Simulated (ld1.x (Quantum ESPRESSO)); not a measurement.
**Astatine: generating and testing a TM potential**

Aim: build the potential from the settings below, then test how well it stands in for the atom: other configurations, scattering, ghost states and the plane-wave cutoff that it needs.

Method: ld1.x (Quantum ESPRESSO) 7.5, PBEsol, scalar-relativistic.

## 1. The atom and the settings

Typed settings, in words:

| Item | Value |
| --- | --- |
| element | astatine (At, Z = 85) |
| type | norm-conserving Troullier–Martins (Kleinman–Bylander form) |
| frozen core | [Xe] 4f14 |
| valence charge | 17 |
| reference configuration | 5d10 6s2 6p5 |
| partial waves | 6s (bound): rc 1.30 bohr; 6p (bound): rc 2.30 bohr; 5d (bound): rc 1.65 bohr |
| local potential | all-electron potential smoothed inside 2.20 bohr (lloc = -1) |
| core correction | Bessel-smoothed model core inside 1.00 bohr |

## 2. Generation

Contents of At.in:

```
 &input
   title='At', zed=85., rel=1, dft='PBESOL', iswitch=3,
   config='[Xe] 4f14 5d10 6s2 6p5',
   nld=3, rlderiv=2.50, eminld=-5.0, emaxld=5.0, deld=0.02
 /
 &inputp
   pseudotype=2, tm=.true., lloc=-1, rcloc=2.20,
   nlcc=.true., new_core_ps=.true., rcore=1.00,
   file_pseudopw='At.UPF', file_wfcaegen='ae.wfc', file_wfcncgen='nc.wfc', file_beta='beta', file_chi='chi'
 /
3
6S  1  0   2.00   0.00  1.30  1.30  0.0
6P  2  1   5.00   0.00  2.30  2.30  0.0
5D  3  2  10.00   0.00  1.65  1.65  0.0
 &test
   configts(1)='5d10 6s2 6p5'
 /
```

Command:

```
ld1.x < At.in > At.out
```

The output, At.out (without the banner and most projector matrices):

```text
     Program LD1 v.7.5
     --------------------------- All-electron run ----------------------------

     At
     scalar relativistic calculation

     atomic number is 85.00
     dft =PBESOL   lsd =0 sic =0 latt =0  beta=0.20 tr2=1.0E-14
     Exchange-correlation= PBESOL
                           (   1   4  10   8   0   0   0)
     mesh =1285 r(mesh) = 100.21809 a.u. xmin = -7.00 dx = 0.01250
     1 Ry =  13.60569312 eV, c = 137.03599908

     n l     nl                  e(Ry)          e(Ha)          e(eV)
     1 0     1S 1( 2.00)     -7049.4427     -3524.7214    -95912.5543
     2 0     2S 1( 2.00)     -1278.0013      -639.0006    -17388.0934
     2 1     2P 1( 6.00)     -1086.6830      -543.3415    -14785.0760
     3 0     3S 1( 2.00)      -311.8023      -155.9012     -4242.2871
     3 1     3P 1( 6.00)      -257.5486      -128.7743     -3504.1267
     4 0     4S 1( 2.00)       -73.4093       -36.7046      -998.7842
     4 1     4P 1( 6.00)       -55.6473       -27.8237      -757.1203
     3 2     3D 1(10.00)      -204.8245      -102.4123     -2786.7799
     5 0     5S 1( 2.00)       -13.7091        -6.8546      -186.5224
     5 1     5P 1( 6.00)        -8.5830        -4.2915      -116.7780
     4 2     4D 1(10.00)       -35.9031       -17.9515      -488.4862
     4 3     4F 1(14.00)       -14.2974        -7.1487      -194.5256
     5 2     5D 1(10.00)        -2.9104        -1.4552       -39.5984
     6 0     6S 1( 2.00)        -1.4284        -0.7142       -19.4349
     6 1     6P 1( 5.00)        -0.4919        -0.2459        -6.6926

     final scf error:  9.3E-16 reached in  26 iterations

     Etot =  -45723.986014 Ry,  -22861.993007 Ha, -622106.522073 eV

     Ekin =   52269.747778 Ry,   26134.873889 Ha,  711166.147889 eV
     Encl = -114619.253969 Ry,  -57309.626984 Ha,-1559474.395487 eV
     Eh   =   17435.968351 Ry,    8717.984175 Ha,  237228.434682 eV
     Exc  =    -810.448175 Ry,    -405.224087 Ha,  -11026.709157 eV

     normalization and overlap integrals

     s(1S/1S) =  1.000000  <r> =   0.0153  <r2> =    0.0003  r(max) =   0.0093
     s(2S/2S) =  1.000000  <r> =   0.0643  <r2> =    0.0049  r(max) =   0.0541
     s(2P/2P) =  1.000000  <r> =   0.0588  <r2> =    0.0042  r(max) =   0.0454
     s(3S/3S) =  1.000000  <r> =   0.1659  <r2> =    0.0315  r(max) =   0.1526
     s(3P/3P) =  1.000000  <r> =   0.1685  <r2> =    0.0330  r(max) =   0.1545
     s(4S/4S) =  1.000000  <r> =   0.3633  <r2> =    0.1489  r(max) =   0.3438
     s(4P/4P) =  1.000000  <r> =   0.3886  <r2> =    0.1714  r(max) =   0.3614
     s(3D/3D) =  1.000000  <r> =   0.1528  <r2> =    0.0273  r(max) =   0.1249
     s(5S/5S) =  1.000000  <r> =   0.7883  <r2> =    0.6953  r(max) =   0.7370
     s(5P/5P) =  1.000000  <r> =   0.8950  <r2> =    0.9012  r(max) =   0.8145
     s(4D/4D) =  1.000000  <r> =   0.4065  <r2> =    0.1905  r(max) =   0.3706
     s(4F/4F) =  1.000000  <r> =   0.4178  <r2> =    0.2072  r(max) =   0.3270
     s(5D/5D) =  1.000000  <r> =   1.1231  <r2> =    1.4490  r(max) =   0.9703
     s(6S/6S) =  1.000000  <r> =   1.9516  <r2> =    4.2950  r(max) =   1.7029
     s(6P/6P) =  1.000000  <r> =   2.6279  <r2> =    7.9396  r(max) =   2.1594

     ------------------------ End of All-electron run ------------------------

     --------------------- Generating NC pseudopotential ---------------------

      Generating local potential from pseudized AE potential:
      Matching radius rcloc =   2.2000

      Local pseudo, rcloc= 2.187 Estimated cut-off energy=     5.27 Ry

      Computing core charge for nlcc:

       r > 1.01 : true rho core
      Core charge pseudized with two Bessel functions
      Integrated core pseudo-charge :  17.75

      Wfc   6S  rcut= 1.293  Using Troullier-Martins method

      Wfc   6P  rcut= 2.299  Using Troullier-Martins method

      Wfc   5D  rcut= 1.661  Using Troullier-Martins method

     ------------------- End of pseudopotential generation -------------------

     [... the all-electron block is printed once more ...]


     Computing logarithmic derivative in   2.49333
     Computing logarithmic derivative in   2.49333
     Computing the partial wave expansion
     R is outside the sphere for l=    0 j= 0.00
     R is outside the sphere for l=    1 j= 0.00
     R is outside the sphere for l=    2 j= 0.00

     ---------------------- Testing the pseudopotential ----------------------

     At
     scalar relativistic calculation

     atomic number is 85.00   valence charge is 17.00
     dft =PBESOL   lsd =0 sic =0 latt =0  beta=0.20 tr2=1.0E-14
     mesh =1285 r(mesh) = 100.21809 xmin = -7.00 dx = 0.01250

     n l     nl             e AE (Ry)        e PS (Ry)    De AE-PS (Ry)
     3 2     5D   1(10.00)       -2.91043       -2.91044        0.00001
     1 0     6S   1( 2.00)       -1.42844       -1.42841       -0.00004
     2 1     6P   1( 5.00)       -0.49190       -0.49190        0.00000

     eps = 3.3E-15  iter =  6

     Etot =  -45723.986014 Ry,  -22861.993007 Ha, -622106.522073 eV
     Etotps =  -238.097310 Ry,    -119.048655 Ha,   -3239.478931 eV

     Ekin =      98.240413 Ry,      49.120207 Ha,    1336.628912 eV
     Encl =    -375.529127 Ry,    -187.764563 Ha,   -5109.334054 eV
     Ehrt =     162.111908 Ry,      81.055954 Ha,    2205.644870 eV
     Ecxc =     -72.147882 Ry,     -36.073941 Ha,    -981.621947 eV
     (Ecc =     -45.251130 Ry,     -22.625565 Ha,    -615.672993 eV)
     Epseu=     -50.772622 Ry,     -25.386311 Ha,    -690.796712 eV

     ---------------------- End of pseudopotential test ----------------------
```

It took 1.5 s on 1 thread of Neoverse-V2, shared host. (Generation and the later configuration tests together.)

All-electron and pseudo partial waves u(r) = r·R(r), from the program's wave files:

```csv
r (bohr),6s AE,6s PS
0.115,-0.2050,0.1993
0.230,0.2032,0.3282
0.345,0.2074,0.3526
0.460,-0.1644,0.2989
0.575,-0.4116,0.2267
0.690,-0.4198,0.1782
0.805,-0.2580,0.1668
0.920,-0.0208,0.2001
1.035,0.2234,0.2920
1.150,0.4365,0.4433
1.265,0.6035,0.6035
1.380,0.7221,0.7221
1.495,0.7968,0.7968
1.610,0.8351,0.8351
1.725,0.8446,0.8446
1.840,0.8321,0.8321
1.955,0.8039,0.8039
2.070,0.7649,0.7649
2.185,0.7190,0.7190
2.300,0.6692,0.6692
2.415,0.6179,0.6179
2.530,0.5667,0.5667
2.645,0.5169,0.5169
2.760,0.4692,0.4692
2.875,0.4241,0.4241
2.990,0.3820,0.3820
```

## 3. Testing the new file in other configurations

Contents of At.test.in:

```
 &input
   title='At', zed=85., rel=1, dft='PBESOL', iswitch=2,
   config='[Xe] 4f14 5d10 6s2 6p5'
 /
 &test
   file_pseudo='At.UPF', nconf=8,
   configts(1)='5d10 6s2 6p5',
   configts(2)='5d10 6s2 6p4',
   configts(3)='5d10 6s2 6p3',
   configts(4)='5d10 6s2 6p2',
   configts(5)='5d10 6s1 6p6',
   configts(6)='5d10 6s2 6p5.3',
   configts(7)='5d9 6s2 6p6',
   configts(8)='5d10 6s1 6p5'
 /
```

Command:

```
ld1.x < At.test.in > At.test.out
```

At.test.out, the pseudopotential blocks:

```text
     ---------------------- Testing the pseudopotential ----------------------

     At
     scalar relativistic calculation

     atomic number is 85.00   valence charge is 17.00
     dft =PBESOL   lsd =0 sic =0 latt =0  beta=0.20 tr2=1.0E-14
     mesh =1285 r(mesh) = 100.21809 xmin = -7.00 dx = 0.01250

     n l     nl             e AE (Ry)        e PS (Ry)    De AE-PS (Ry)
     3 2     5D   1(10.00)       -2.91043       -2.91044        0.00001
     1 0     6S   1( 2.00)       -1.42844       -1.42841       -0.00004
     2 1     6P   1( 5.00)       -0.49190       -0.49190        0.00000

     eps = 7.3E-15  iter =  6

     Etot =  -45723.986014 Ry,  -22861.993007 Ha, -622106.522073 eV
     Etotps =  -238.097310 Ry,    -119.048655 Ha,   -3239.478935 eV

     Ekin =      98.240413 Ry,      49.120206 Ha,    1336.628908 eV
     Encl =    -375.529125 Ry,    -187.764563 Ha,   -5109.334035 eV
     Ehrt =     162.111907 Ry,      81.055953 Ha,    2205.644856 eV
     Ecxc =     -72.147882 Ry,     -36.073941 Ha,    -981.621946 eV
     (Ecc =     -45.251130 Ry,     -22.625565 Ha,    -615.672993 eV)
     Epseu=     -50.772622 Ry,     -25.386311 Ha,    -690.796718 eV

     ---------------------- End of pseudopotential test ----------------------

     ---------------------- Testing the pseudopotential ----------------------

     At
     [...]
     n l     nl             e AE (Ry)        e PS (Ry)    De AE-PS (Ry)
     3 2     5D   1(10.00)       -3.56986       -3.56300       -0.00686  !
     1 0     6S   1( 2.00)       -2.05400       -2.05171       -0.00229
     2 1     6P   1( 4.00)       -1.06659       -1.06602       -0.00057

     eps = 2.8E-16  iter = 10

     Etot =  -45723.212856 Ry,  -22861.606428 Ha, -622096.002716 eV
     Etotps =  -237.324028 Ry,    -118.662014 Ha,   -3228.957894 eV
     dEtot_ae =       0.773159 Ry
     dEtot_ps =       0.773282 Ry,   Delta E=      -0.000124 Ry

     [...]
     ---------------------- End of pseudopotential test ----------------------

     ---------------------- Testing the pseudopotential ----------------------

     At
     [...]
     n l     nl             e AE (Ry)        e PS (Ry)    De AE-PS (Ry)
     3 2     5D   1(10.00)       -4.31064       -4.29404       -0.01660  !
     1 0     6S   1( 2.00)       -2.74430       -2.73879       -0.00551  !
     2 1     6P   1( 3.00)       -1.70040       -1.69911       -0.00129

     eps = 6.8E-15  iter = 13

     Etot =  -45721.834306 Ry,  -22860.917153 Ha, -622077.246594 eV
     Etotps =  -235.945726 Ry,    -117.972863 Ha,   -3210.205137 eV
     dEtot_ae =       2.151708 Ry
     dEtot_ps =       2.151584 Ry,   Delta E=       0.000124 Ry

     [...]
     ---------------------- End of pseudopotential test ----------------------

     ---------------------- Testing the pseudopotential ----------------------

     At
     [...]
     n l     nl             e AE (Ry)        e PS (Ry)    De AE-PS (Ry)
     3 2     5D   1(10.00)       -5.11692       -5.08852       -0.02839  !
     1 0     6S   1( 2.00)       -3.48403       -3.47473       -0.00930  !
     2 1     6P   1( 2.00)       -2.37958       -2.37799       -0.00159

     eps = 4.8E-15  iter = 19

     Etot =  -45719.798698 Ry,  -22859.899349 Ha, -622049.550731 eV
     Etotps =  -233.910582 Ry,    -116.955291 Ha,   -3182.515602 eV
     dEtot_ae =       4.187316 Ry
     dEtot_ps =       4.186728 Ry,   Delta E=       0.000589 Ry

     [...]
     ---------------------- End of pseudopotential test ----------------------

     ---------------------- Testing the pseudopotential ----------------------

     At
     [...]
     n l     nl             e AE (Ry)        e PS (Ry)    De AE-PS (Ry)
     3 2     5D   1(10.00)       -3.02396       -3.02930        0.00534  !
     1 0     6S   1( 1.00)       -1.49801       -1.50130        0.00329
     2 1     6P   1( 6.00)       -0.53752       -0.53633       -0.00119

     eps = 3.6E-15  iter = 15

     Etot =  -45723.037546 Ry,  -22861.518773 Ha, -622093.617496 eV
     Etotps =  -237.146749 Ry,    -118.573375 Ha,   -3226.545893 eV
     dEtot_ae =       0.948469 Ry
     dEtot_ps =       0.950561 Ry,   Delta E=      -0.002092 Ry

     [...]
     ---------------------- End of pseudopotential test ----------------------

     ---------------------- Testing the pseudopotential ----------------------

     At
     [...]
     n l     nl             e AE (Ry)        e PS (Ry)    De AE-PS (Ry)
     3 2     5D   1(10.00)       -2.73239       -2.73381        0.00142
     1 0     6S   1( 2.00)       -1.25717       -1.25759        0.00042
     2 1     6P   1( 5.30)       -0.33427       -0.33437        0.00010

     eps = 4.8E-15  iter = 10

     Etot =  -45724.109688 Ry,  -22862.054844 Ha, -622108.204732 eV
     Etotps =  -238.221053 Ry,    -119.110527 Ha,   -3241.162548 eV
     dEtot_ae =      -0.123673 Ry
     dEtot_ps =      -0.123743 Ry,   Delta E=       0.000070 Ry

     [...]
     ---------------------- End of pseudopotential test ----------------------

     ---------------------- Testing the pseudopotential ----------------------

     At
     [...]
     n l     nl             e AE (Ry)        e PS (Ry)    De AE-PS (Ry)
     3 2     5D   1( 9.00)       -3.24844       -3.24839       -0.00005
     1 0     6S   1( 2.00)       -1.56703       -1.56646       -0.00057
     2 1     6P   1( 6.00)       -0.56314       -0.55719       -0.00595  !

     eps = 3.3E-15  iter = 14

     Etot =  -45721.435196 Ry,  -22860.717598 Ha, -622071.816418 eV
     Etotps =  -235.540797 Ry,    -117.770398 Ha,   -3204.695795 eV
     dEtot_ae =       2.550819 Ry
     dEtot_ps =       2.556514 Ry,   Delta E=      -0.005695 Ry

     [...]
     ---------------------- End of pseudopotential test ----------------------

     ---------------------- Testing the pseudopotential ----------------------

     At
     [...]
     n l     nl             e AE (Ry)        e PS (Ry)    De AE-PS (Ry)
     3 2     5D   1(10.00)       -3.68731       -3.68498       -0.00233
     1 0     6S   1( 1.00)       -2.12771       -2.12844        0.00074
     2 1     6P   1( 5.00)       -1.11918       -1.11675       -0.00244

     eps = 1.4E-16  iter = 12

     Etot =  -45722.214981 Ry,  -22861.107491 Ha, -622082.425939 eV
     Etotps =  -236.325581 Ry,    -118.162791 Ha,   -3215.373337 eV
     dEtot_ae =       1.771033 Ry
     dEtot_ps =       1.771729 Ry,   Delta E=      -0.000696 Ry

     [...]
     ---------------------- End of pseudopotential test ----------------------
```

The tests as a table, with energies relative to 5d10 6s2 6p5.

```tsv
valence configuration	charge	ΔE all-electron (eV)	error AE − PS (meV)
5d10 6s2 6p4	+1	10.519	-1.7
5d10 6s2 6p3	+2	29.275	+1.7
5d10 6s2 6p2	+3	56.971	+8.0
5d10 6s1 6p6	0	12.905	-28
5d10 6s2 6p5.3	-0.3	-1.683	+1.0
5d9 6s2 6p6	0	34.706	-77
5d10 6s1 6p5	+1	24.096	-9.5
```

## 4. Scattering by logarithmic derivatives

Taken from the files of the generation run. The phase is arctan(r·u′/u) with u = r·R, unwrapped, with energies in Ry. A pole is an energy at which the radial function vanishes at the test radius. The pseudo phase is shifted by a multiple of π to meet the all-electron one at the reference energy. Levels narrower than the energy grid can be missing from the poles. The last column is the largest difference on the grid between −1 and +1 Ry.

```tsv
channel	radius (bohr)	reference (Ry)	poles AE	poles PS	window around the reference with phases within 0.05 rad (Ry)	largest difference near zero (rad)
s	2.49	-1.43	-0.34	-0.46, 0.78	below -0.2	3.031
p	2.49	-0.49	1.64	1.42, 4.74	below 2.0	0.015
d	2.49	-2.91	-2.83, 4.66	-2.83	below 0.4	0.160
```

Phases (rad) along the scan:

```csv
E (Ry),s AE,s PS,d AE,d PS
-5.00,1.348,1.347,1.379,1.380
-4.48,1.325,1.323,1.364,1.365
-3.96,1.293,1.291,1.341,1.341
-3.44,1.243,1.240,1.287,1.288
-2.92,1.154,1.149,-1.270,-1.270
-2.40,0.936,0.926,-1.752,-1.751
-1.88,0.044,0.028,-1.807,-1.805
-1.36,-1.161,-1.161,-1.852,-1.848
-0.84,-1.458,-1.466,-1.907,-1.900
-0.32,-1.573,-1.605,-1.989,-1.975
0.20,-1.642,-1.906,-2.132,-2.100
0.72,-1.696,-4.693,-2.441,-2.349
1.24,-1.748,-4.789,-3.181,-2.934
1.76,-1.808,-4.842,-3.990,-3.785
2.28,-1.891,-4.891,-4.343,-4.239
2.80,-2.026,-4.947,-4.502,-4.438
3.32,-2.307,-5.022,-4.590,-4.543
3.84,-2.996,-5.139,-4.648,-4.609
4.36,-3.862,-5.359,-4.691,-4.655
4.88,-4.254,-5.855,-4.727,-4.691
```

## 5. Plane-wave convergence, by spherical Bessel functions

This step uses the generator's waves and projectors in a separate script. Basis: spherical Bessel functions vanishing at 20 bohr, q² up to the cutoff; potential fixed at the reference.

All-electron valence levels (Ry): 6s -1.4284, 6p -0.4919, 5d -2.9104. The lowest levels of each channel (Ry) by cutoff; the last column sums, over occupied levels, occupation times the distance from the level at 400 Ry. A positive value at high cutoff is not a bound level.

```csv
cutoff (Ry),s #1,p #1,d #1,f #1,Σ f·Δε (mRy)
8,-1.0205,-0.4750,-0.3301,0.1143,26705.6
18,-1.1461,-0.4913,-1.5846,0.1143,13827.8
30,-1.2238,-0.4919,-2.5075,0.1143,4440.1
50,-1.3982,-0.4921,-2.8988,0.1143,177.4
80,-1.4066,-0.4921,-2.9102,0.1143,46.4
120,-1.4215,-0.4921,-2.9104,0.1143,14.2
140,-1.4256,-0.4921,-2.9105,0.1143,5.9
180,-1.4265,-0.4921,-2.9105,0.1143,4.0
230,-1.4282,-0.4921,-2.9105,0.1143,0.6
300,-1.4284,-0.4921,-2.9105,0.1143,0.3
400,-1.4285,-0.4921,-2.9105,0.1143,0.0
```

The sum stays within 10 mRy from 140 Ry and within 1 mRy from 230 Ry. The sum leaves out empty levels, which can need more. Ghost test: no level below the all-electron spectrum of its channel (s, p, d, f tested).

## 6. Summary of results

| quantity | value |
| --- | --- |
| cutoffs for 10 and 1 mRy, occupied levels | 140 Ry and 230 Ry |
| bound ghosts | none found |
| largest test error (AE − PS) | -77 meV, for 5d9 6s2 6p6 |
| largest phase difference near zero energy, channels read | 3.031 rad |

**Reading.** By total energies transferability is fair: the largest error is 77 meV on 34.7 eV, for 5d9 6s2 6p6. It counts as very hard, with 140 Ry needed at the looser tolerance. The slowest occupied level is 6s: taken alone it needs 200 Ry to come within 1 mRy, against 70 Ry for 5d. It is free of bound ghosts as far as tested. Near zero energy the largest phase difference among the channels read is 3.03 rad, in the s channel. A step near π is an extra or missing state, not a misfit of shape. The pseudo curves have a pole with no partner nearby in the atom's: s at 0.78 Ry. At positive energy that is a spurious or a displaced resonance. All of this concerns the isolated atom, not yet a solid.
